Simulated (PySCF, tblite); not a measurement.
# C₆H₁₄AsB: geometry, infrared bands and NMR shifts

What infrared bands and NMR shifts should C₆H₁₄AsB (`C=CB[AsH]C(C)(C)C`) show?

Computed with tblite 0.8.0 and PySCF 2.14.0, with density-fitted response routines of our own, on a single molecule in the gas phase. Atoms count from 0, in the outputs and in this text.

### Step 1. Starting geometry

22 atoms, charge 0, multiplicity 1; geometry from: force field or distance geometry start.

Bonds of the start (Å): C0–C1 1.35, C1–B2 1.56, B2–As3 2.00, As3–C4 1.92, C4–C5 1.53, C4–C6 1.53, C4–C7 1.49, C0–H8 1.08, C0–H9 1.10, C1–H10 1.09, B2–H11 1.20, As3–H12 1.54, C5–H13 1.09, C5–H14 1.12, C5–H15 1.10, C6–H16 1.10, C6–H17 1.11, C6–H18 1.11, C7–H19 1.12, C7–H20 1.12, C7–H21 1.11.

### Step 2. Relaxing the molecule with GFN2-xTB

Job settings and geometry (Å):

```
{"job": {"kind": "relax", "xc": "GFN2-xTB", "basis": "xTB"}, "charge": 0, "multiplicity": 1}
C      3.636800     0.091500     0.414400
C      3.198000     0.968200    -0.508300
B      1.722200     0.971200    -1.009900
As     0.607600    -0.617200    -0.543500
C     -1.171700    -0.324100     0.120300
C     -1.769700    -1.661700     0.552900
C     -2.018300     0.156500    -1.056700
C     -1.307400     0.617500     1.268000
H      4.672000     0.158700     0.708600
H      2.958300    -0.649400     0.851500
H      3.881200     1.702600    -0.925200
H      1.263800     2.067200    -1.144900
H      0.795800    -1.820200    -1.483700
H     -1.746200    -2.389700    -0.263900
H     -1.080600    -2.036500     1.352700
H     -2.771200    -1.438400     0.951100
H     -1.774500     1.222000    -1.214100
H     -3.092900    -0.017200    -0.834700
H     -1.780200    -0.386500    -1.990900
H     -0.815100     0.249600     2.209600
H     -2.403500     0.687000     1.491500
H     -1.014600     1.666700     1.054200
```

Command:

```console
> OMP_NUM_THREADS=1 python probes_run.py task.json out
```

The driver reads the jobs from task.json and runs them one after another.

What it wrote:

```text
step      E/eV     max force
  0    -638.52678    3.419
  1    -638.86083    2.392
  2    -639.10801    1.479
  3    -639.24858    1.311
  4    -639.37250    1.335
  5    -639.45334    1.117
  6    -639.53088    0.667
  7    -639.59316    0.966
  8    -639.65082    0.779
  9    -639.69779    0.649
 10    -639.73033    0.477
 11    -639.76141    0.565
 12    -639.78448    0.451
 13    -639.79849    0.298
 14    -639.81080    0.280
 15    -639.82583    0.472
 16    -639.84538    0.570
 17    -639.86433    0.374
 18    -639.87845    0.236
 19    -639.88989    0.285
 20    -639.90136    0.452
 21    -639.91168    0.402
 22    -639.91877    0.186
 23    -639.92355    0.145
 24    -639.92801    0.205
 25    -639.93283    0.248
 26    -639.93705    0.147
 27    -639.94040    0.127
 28    -639.94385    0.193
 29    -639.94828    0.294
 30    -639.95397    0.271
 31    -639.95982    0.156
 32    -639.96511    0.146
 33    -639.97050    0.280
 34    -639.97508    0.269
 35    -639.97786    0.136
 36    -639.97969    0.097
 37    -639.98205    0.134
 38    -639.98593    0.252
 39    -639.99118    0.288
 40    -639.99626    0.197
 41    -640.00015    0.129
 42    -640.00275    0.115
 43    -640.00490    0.156
 44    -640.00686    0.114
 45    -640.00810    0.069
 46    -640.00896    0.083
 47    -640.00975    0.106
 48    -640.01063    0.080
 49    -640.01117    0.046
 50    -640.01166    0.068
 51    -640.01231    0.078
 52    -640.01320    0.097
 53    -640.01409    0.069
 54    -640.01478    0.050
 55    -640.01538    0.049
 56    -640.01600    0.064
 57    -640.01659    0.055
 58    -640.01703    0.039
 59    -640.01738    0.040
 60    -640.01776    0.054
 61    -640.01822    0.065
 62    -640.01870    0.051
 63    -640.01913    0.044
 64    -640.01957    0.048
 65    -640.02013    0.058
 66    -640.02082    0.067
 67    -640.02162    0.075
 68    -640.02254    0.078
 69    -640.02370    0.076
 70    -640.02523    0.092
 71    -640.02706    0.093
 72    -640.02896    0.098
 73    -640.03092    0.101
 74    -640.03298    0.094
 75    -640.03506    0.106
 76    -640.03689    0.084
 77    -640.03838    0.090
 78    -640.03982    0.097
 79    -640.04157    0.086
 80    -640.04365    0.086
 81    -640.04456    0.115
 82    -640.04668    0.094
 83    -640.04779    0.084
 84    -640.04992    0.079
 85    -640.05127    0.085
 86    -640.05351    0.106
 87    -640.05532    0.121
 88    -640.05794    0.125
 89    -640.06148    0.139
 90    -640.06606    0.159
 91    -640.07013    0.167
 92    -640.07320    0.171
 93    -640.07678    0.112
 94    -640.08046    0.114
 95    -640.08347    0.122
 96    -640.08698    0.139
 97    -640.08961    0.141
 98    -640.09340    0.111
 99    -640.09625    0.150
100    -640.09827    0.091
101    -640.10056    0.106
102    -640.10396    0.104
103    -640.10610    0.117
104    -640.10774    0.093
105    -640.10945    0.091
106    -640.11141    0.112
107    -640.11318    0.078
108    -640.11429    0.074
109    -640.11510    0.053
110    -640.11564    0.055
111    -640.11629    0.054
112    -640.11721    0.069
113    -640.11805    0.063
114    -640.11868    0.052
115    -640.11924    0.057
116    -640.11980    0.056
117    -640.12039    0.059
118    -640.12094    0.040
119    -640.12132    0.038
120    -640.12157    0.035
121    -640.12195    0.034
122    -640.12231    0.040
123    -640.12261    0.040
124    -640.12288    0.036
125    -640.12317    0.041
126    -640.12348    0.038
127    -640.12383    0.042
128    -640.12427    0.041
129    -640.12486    0.049
130    -640.12560    0.069
131    -640.12642    0.077
132    -640.12730    0.072
133    -640.12821    0.063
134    -640.12902    0.060
135    -640.12967    0.053
136    -640.13018    0.042
137    -640.13061    0.058
138    -640.13104    0.061
139    -640.13143    0.043
140    -640.13184    0.035
141    -640.13201    0.031
142    -640.13228    0.040
143    -640.13254    0.042
144    -640.13276    0.030
145    -640.13292    0.025
146    -640.13310    0.037
147    -640.13334    0.052
148    -640.13365    0.052
149    -640.13394    0.042
150    -640.13416    0.032
151    -640.13431    0.039
152    -640.13450    0.037
153    -640.13477    0.037
154    -640.13510    0.038
155    -640.13534    0.033
156    -640.13554    0.028
157    -640.13573    0.036
158    -640.13590    0.032
159    -640.13604    0.027
160    -640.13613    0.023
161    -640.13623    0.020
162    -640.13635    0.024
163    -640.13649    0.028
164    -640.13664    0.027
165    -640.13683    0.028
166    -640.13702    0.024
167    -640.13719    0.032
168    -640.13736    0.041
169    -640.13751    0.034
170    -640.13765    0.028
171    -640.13776    0.025
172    -640.13783    0.021
173    -640.13788    0.012
174    -640.13792    0.014
175    -640.13796    0.011
176    -640.13799    0.009
```

Step by step: (not every step is listed)

```csv
step,energy from step 0 (eV),largest force (eV/Å)
0,0.0000,3.4187
1,-0.3340,2.3925
2,-0.5812,1.4790
3,-0.7218,1.3110
4,-0.8457,1.3352
5,-0.9266,1.1168
6,-1.0041,0.6675
7,-1.0664,0.9659
8,-1.1240,0.7794
24,-1.4012,0.2055
40,-1.4695,0.1966
56,-1.4892,0.0642
72,-1.5022,0.0981
88,-1.5312,0.1253
104,-1.5810,0.0932
120,-1.5948,0.0354
136,-1.6034,0.0425
152,-1.6077,0.0374
168,-1.6106,0.0414
171,-1.6110,0.0255
172,-1.6110,0.0205
173,-1.6111,0.0120
174,-1.6111,0.0136
175,-1.6112,0.0114
176,-1.6112,0.0093
```

Distances of close pairs at the start and the end, largest changes first:

| bond | before (Å) | after (Å) | change (Å) |
| --- | --- | --- | --- |
| As3–C4 | 1.922 | 2.033 | +0.112 |
| C4–C7 | 1.491 | 1.524 | +0.033 |
| C7–H19 | 1.124 | 1.091 | -0.033 |
| C7–H20 | 1.121 | 1.091 | -0.030 |
| C5–H14 | 1.120 | 1.091 | -0.029 |
| As3–H12 | 1.538 | 1.509 | -0.029 |
| C7–H21 | 1.110 | 1.090 | -0.020 |
| C6–H17 | 1.111 | 1.091 | -0.019 |

The next job starts from the end point, and lists it.

### Step 3. Vibrational analysis with GFN2-xTB

Job settings and geometry (Å):

```
{"job": {"kind": "ir", "xc": "GFN2-xTB", "basis": "xTB"}, "charge": 0, "multiplicity": 1}
C      3.835382     0.058651    -0.517274
C      2.904946     1.001928    -0.669573
B      1.555804     1.006779     0.080230
As     0.733679    -0.660306     0.793825
C     -1.218869    -0.363867     0.310888
C     -1.945811    -1.700995     0.428189
C     -1.358134     0.165494    -1.111389
C     -1.808495     0.630437     1.303826
H      4.802841     0.100157    -0.995193
H      3.659078    -0.794754     0.127074
H      3.152916     1.837465    -1.319399
H      1.084361     2.052805     0.348592
H      1.020779    -1.532582    -0.404211
H     -1.496627    -2.436718    -0.240919
H     -1.881282    -2.082649     1.448058
H     -2.998760    -1.595940     0.164251
H     -0.874185     1.136765    -1.214441
H     -2.410187     0.277865    -1.379534
H     -0.898969    -0.523537    -1.821896
H     -1.712303     0.250698     2.322469
H     -2.866253     0.802371     1.101444
H     -1.290322     1.587751     1.244135
```

What it wrote:

```text
mode    cm-1     km/mol
  1      36.4      0.22
  2      58.4      0.12
  3      88.4      0.74
  4     156.9      0.87
  5     172.2      8.34
  6     217.3      0.48
  7     234.6      0.15
  8     243.5      1.36
  9     262.1      0.11
 10     270.4      2.59
 11     285.4      6.22
 12     376.0      0.87
 13     385.9      0.14
 14     390.5      1.48
 15     434.3      6.19
 16     524.7      5.18
 17     540.5     18.11
 18     642.0     40.80
 19     713.6      5.47
 20     774.1    123.81
 21     857.4      1.76
 22     909.8      9.31
 23     922.2     15.93
 24     961.3      0.01
 25     964.3      0.26
 26     968.1      0.09
 27     978.0     25.62
 28    1025.0     15.24
 29    1029.0      0.82
 30    1031.6      6.26
 31    1113.4     63.01
 32    1184.4     42.86
 33    1227.9     10.81
 34    1235.2      5.45
 35    1288.8      0.39
 36    1401.5      7.13
 37    1403.0      7.28
 38    1405.2      4.71
 39    1423.1      0.61
 40    1482.5      0.32
 41    1484.8      1.19
 42    1487.9      0.11
 43    1499.6      3.87
 44    1502.4      3.69
 45    1503.1      4.72
 46    1629.5     13.91
 47    1850.3    704.11
 48    2556.8    152.22
 49    2975.7     23.88
 50    2979.7     18.68
 51    2981.8     16.42
 52    2985.3     31.09
 53    2989.3     64.69
 54    2990.0    126.47
 55    2995.9     57.37
 56    2999.1     29.30
 57    2999.2     55.32
 58    3003.6     37.42
 59    3024.5     57.73
 60    3079.2     59.81
```

The strongest bands and the atoms that carry them (share of the mass-weighted mode):

```
cm⁻¹  km/mol                                   atoms
 774   123.8             H12 70 %, B2 12 %, H11 10 %
1113    63.0    B2 37 %, H11 22 %, C1 16 %, H10 14 %
1850   704.1                                H12 99 %
2557   152.2                                H11 92 %
2989    64.7  H18 21 %, H14 19 %, H21 11 %, H13 11 %
2990   126.5            H20 37 %, H14 27 %, H21 10 %
3024    57.7                                 H9 87 %
3079    59.8                                 H8 87 %
```

### Step 4. NMR shieldings: PBE0/pcSseg-1

Same as in step 3 but for these lines:

```diff
@@ -1,2 +1,2 @@
-{"job": {"kind": "ir", "xc": "GFN2-xTB", "basis": "xTB"}, "charge": 0, "multiplicity": 1}
+{"job": {"kind": "nmr", "xc": "PBE0", "basis": "pcSseg-1"}, "charge": 0, "multiplicity": 1}
 C      3.835382     0.058651    -0.517274
```

Method: GIAO PBE0/pcSseg-1 NMR shielding, non-relativistic, gas phase.

What it wrote:

```text
coarse grid: 78200 points
cycle   1  E = -2496.8121889375  dE = -2.417e-01  |g| = 8.007e-01  |ddm| = 4.067e+00
cycle   2  E = -2496.7990859378  dE =  1.310e-02  |g| = 6.956e-01  |ddm| = 9.261e-01
cycle   3  E = -2496.8768523486  dE = -7.777e-02  |g| = 1.543e-01  |ddm| = 6.443e-01
cycle   4  E = -2496.8821821602  dE = -5.330e-03  |g| = 6.203e-02  |ddm| = 2.017e-01
cycle   5  E = -2496.8831658473  dE = -9.837e-04  |g| = 1.212e-02  |ddm| = 5.508e-02
cycle   6  E = -2496.8832063123  dE = -4.046e-05  |g| = 3.680e-03  |ddm| = 1.661e-02
cycle   7  E = -2496.8832094788  dE = -3.167e-06  |g| = 1.232e-03  |ddm| = 3.913e-03
final grid: 166744 points
cycle   8  E = -2496.8832614787  dE =  2.900e-07  |g| = 1.808e-03  |ddm| = 4.585e-03
cycle   9  E = -2496.8832600450  dE =  1.434e-06  |g| = 2.914e-03  |ddm| = 4.386e-03
cycle  10  E = -2496.8832623303  dE = -2.285e-06  |g| = 2.527e-04  |ddm| = 2.703e-03
cycle  11  E = -2496.8832623465  dE = -1.615e-08  |g| = 4.379e-05  |ddm| = 2.474e-04
cycle  12  E = -2496.8832623469  dE = -3.820e-10  |g| = 9.940e-06  |ddm| = 4.159e-05
converged SCF energy = -2496.8832623469

GIAO shielding tensors (ppm)
atom      isotropic    diamagn.    paramagn.     s11        s22        s33       span
  0 C       38.937     255.376    -216.438    -71.866     30.152    158.526    230.392
  1 C       31.410     258.370    -226.960    -94.886     17.109    172.005    266.891
  2 B        8.739     194.174    -185.435    -92.880     -3.535    122.631    215.511
  3 As    1394.239    2880.679   -1486.440   1181.864   1400.022   1600.831    418.967
  4 C      140.928     244.190    -103.261    125.411    133.206    164.169     38.758
  5 C      150.749     247.822     -97.073    129.343    139.054    183.850     54.507
  6 C      144.255     249.525    -105.269    117.303    137.427    178.035     60.732
  7 C      155.662     248.451     -92.789    138.288    144.601    184.097     45.809
  8 H       25.148      27.165      -2.018     22.795     25.203     27.444      4.650
  9 H       25.337      33.190      -7.853     20.975     24.281     30.754      9.778
 10 H       23.995      29.519      -5.524     20.780     24.733     26.471      5.691
 11 H       22.707      31.678      -8.971     13.016     25.927     29.176     16.160
 12 H       27.702      34.033      -6.331     20.545     26.505     36.056     15.511
 13 H       30.270      31.267      -0.996     25.727     29.115     35.969     10.242
 14 H       30.053      31.125      -1.072     26.204     27.918     36.037      9.833
 15 H       30.671      30.697      -0.026     26.960     27.723     37.330     10.369
 16 H       30.226      32.920      -2.694     25.792     29.381     35.505      9.714
 17 H       30.591      32.139      -1.549     26.533     27.491     37.748     11.215
 18 H       30.027      32.903      -2.877     25.881     29.106     35.093      9.212
 19 H       29.975      31.532      -1.557     25.751     28.169     36.005     10.253
 20 H       30.510      31.100      -0.590     27.028     27.542     36.959      9.931
 21 H       29.501      31.643      -2.142     24.949     28.016     35.539     10.590
```

It took 2.2 min on 1 thread of Arm Neoverse N1, shared host; peak memory 1.1 GiB.

Shifts follow as δ = σ(reference) − σ, with reference shieldings (ppm) from runs at the same level and on the same kind of geometry: 1H TMS 31.72, 13C TMS 186.9, 11B BF3·OEt2 100.1, 75As AsH3 1989. The references are single molecules in the gas phase. Shifts against hydride references such as AlH4− lie on their own scale. Atoms listed in one row are averaged.

```csv
atoms,environment,σ (ppm),δ (ppm)
C1,alkene CH,31.4,155.5
C0,terminal =CH2 carbon,38.9,148.0
C4,fully substituted sp3 carbon bonded to As,140.9,46.0
"C5, C6, C7",methyl carbon,150.2,36.7
H11,"hydrogen on a boron bonded to C, As",22.71,9.01
H10,hydrogen on an alkene CH,23.99,7.72
H8,hydrogen on a terminal =CH2 carbon,25.15,6.57
H9,hydrogen on a terminal =CH2 carbon,25.34,6.38
H12,"hydrogen on an arsenic bonded to C, B",27.70,4.01
"H13, H14, H15, H16, H17 and 4 more",hydrogen on a methyl carbon,30.20,1.51
B2,"boron bonded to C, As, H",8.7,91.3
As3,"arsenic bonded to C, B, H",1394,594
```

The run also stored atomic charges by several schemes (e):

| atoms | Mulliken | IAO | Hirshfeld | ESP fit |
| --- | --- | --- | --- | --- |
| C0 | -0.14 | -0.24 | -0.06 | -0.27 |
| C1 | -0.41 | -0.26 | -0.12 | -0.37 |
| B2 | 0.26 | -0.08 | 0.08 | 0.43 |
| As3 | -0.06 | 0.22 | 0.10 | -0.40 |
| C4 | -0.71 | -0.06 | 0.00 | 0.65 |
| C5, C6, C7 | -0.14 | -0.41 | -0.12 | -0.52 |

Mayer bond orders: C0–C1 1.92, C1–B2 1.02, B2–As3 1.08, As3–C4 0.94, C4–C5 1.00, C4–C6 0.99, C4–C7 0.99.

Orbitals, density, ELF and potential are computed afterwards from the orbital file.

Frontier orbitals at PBE0/pcSseg-1, with the share of their density that lies nearest to each atom:

```csv
orbital,energy (eV),lies on
HOMO,-6.64,As3 54 %; B2 11 %; H12 7 %
LUMO,-2.01,B2 39 %; C0 18 %; H11 8 %
```

ELF in a plane through or near 7 of the atoms.

Ten even steps from '0' (0.00) to '9' (1.00):
```
0000000000000000000000000000
0000000000000000000000000000
0000000000000000000000000000
0000000000362000000000000000
0000000000999007811210000000
0000000001999109936980000000
0000002312999007869993000000
0000003556467002559993000000
0000004559226103867960000000
0000336848578455361000000000
0006994563484266372231000000
0018993150042146884786000000
0007996871077531511785000000
0002753881099830453542000000
0000000430199810784100000000
0000000000068400672000000000
0000000000001000120000000000
0000000000000000000000000000
0000000000000000000000000000
0000000000000000000000000000
```
The map spans 14.9 Å across and 9.5 Å up, centred on the molecule. Atoms in the plane (x, y in Å): C0 (-3.8, -0.6), B2 (-1.7, 0.8), C4 (1.3, -0.1), C5 (2.3, -1.3), H8 (-4.8, -0.8), H11 (-1.4, 1.9), H20 (2.8, 1.4).

log10 of the density (e/Å³) in the same plane.

Ten even steps from '0' (-4.0) to '9' (1.3):
```
0000000000000000000000000000
0000000000000000000000000000
0000000001222111111000000000
0000000112333222322210000000
0000012233554334544331000000
0000123344676445655542000000
0000234555776446667753100000
0001245666776546777753100000
0002346777886556777653100000
0023457777777667876543100000
0024577876667777976553200000
0024678865567767777764200000
0024567765567766688764200000
0013456654467655677654200000
0001234443456544666543100000
0000123332344444555432000000
0000001111123222333320000000
0000000000011111222100000000
0000000000000000000000000000
0000000000000000000000000000
```
The map spans 14.9 Å across and 9.5 Å up, centred on the molecule. Atoms in the plane (x, y in Å): C0 (-3.8, -0.6), B2 (-1.7, 0.8), C4 (1.3, -0.1), C5 (2.3, -1.3), H8 (-4.8, -0.8), H11 (-1.4, 1.9), H20 (2.8, 1.4).

On the surface of density 0.002 e/bohr³ the electrostatic potential runs from -0.78 V near As3 to 0.76 V near H8.

### Step 5. Summary of results

```
                                                               quantity                                   value
                              strongest single infrared mode (GFN2-xTB)                   1850 cm⁻¹, 704 km/mol
                                           zero-point energy (GFN2-xTB)                          113.1 kcal/mol
13C shifts against TMS (PBE0/pcSseg-1, means over atoms taken as alike)            155.5, 148.0, 46.0, 36.7 ppm
 1H shifts against TMS (PBE0/pcSseg-1, means over atoms taken as alike)  9.01, 7.72, 6.57, 6.38, 4.01, 1.51 ppm
                            11B shifts against BF3·OEt2 (PBE0/pcSseg-1)                                91.3 ppm
                               75As shifts against AsH3 (PBE0/pcSseg-1)                                 594 ppm
                                  surface potential, least and greatest                      -0.78 V and 0.76 V
```

**Reading.** The optimisation took 176 steps and gained 1.611 eV; among the close pairs (by a distance rule), As3–C4 changed most, from 1.922 to 2.033 Å. All 60 modes are real, so the xTB geometry is a minimum. The strongest single mode, at 1850 cm⁻¹, moves mainly H12. GFN2-xTB is a fitted tight-binding method: band positions and strengths are rough. Its intensities can rank the bands wrongly. C1 (alkene CH) lies farthest downfield among carbon, at 155.5 ppm; an sp2 carbon of a C=C bond. At PBE0/pcSseg-1: The largest span, 419 ppm, is at As3, where the paramagnetic term is -1486 ppm. By nearest atom (PBE0/pcSseg-1), the HOMO sits on As3 54 %; B2 11 % and the LUMO on B2 39 %; C0 18 %. Spin-orbit coupling is left out, which matters for shieldings and couplings at and beside the heavy atoms.
